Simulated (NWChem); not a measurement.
Molecule: C3H5Br; SMILES C/C=C\Br

Program: NWChem. Pople sets run with spherical d functions. Geometry: optimised at PBE-D3(BJ)/def2-SVP. Level PBE0/6-31G*: single points from the atomic guess with DIIS by default; each run changes one setting, and all converged runs end within 0.3 mHa of each other.

Question: Which setting needs the most SCF iterations, or fails (core-Hamiltonian guess; defaults; level shift of 0.5 Ha throughout; no DIIS, 40 % damping; occupation smearing of 0.005 Ha; DIIS on 20 Fock matrices)?

Answer: no DIIS, 40 % damping, with 21 against 7 for the defaults.
```tsv
setting	SCF iterations
defaults	7
level shift of 0.5 Ha throughout	11
core-Hamiltonian guess	15
DIIS on 20 Fock matrices	7
occupation smearing of 0.005 Ha	7
no DIIS, 40 % damping	21
```
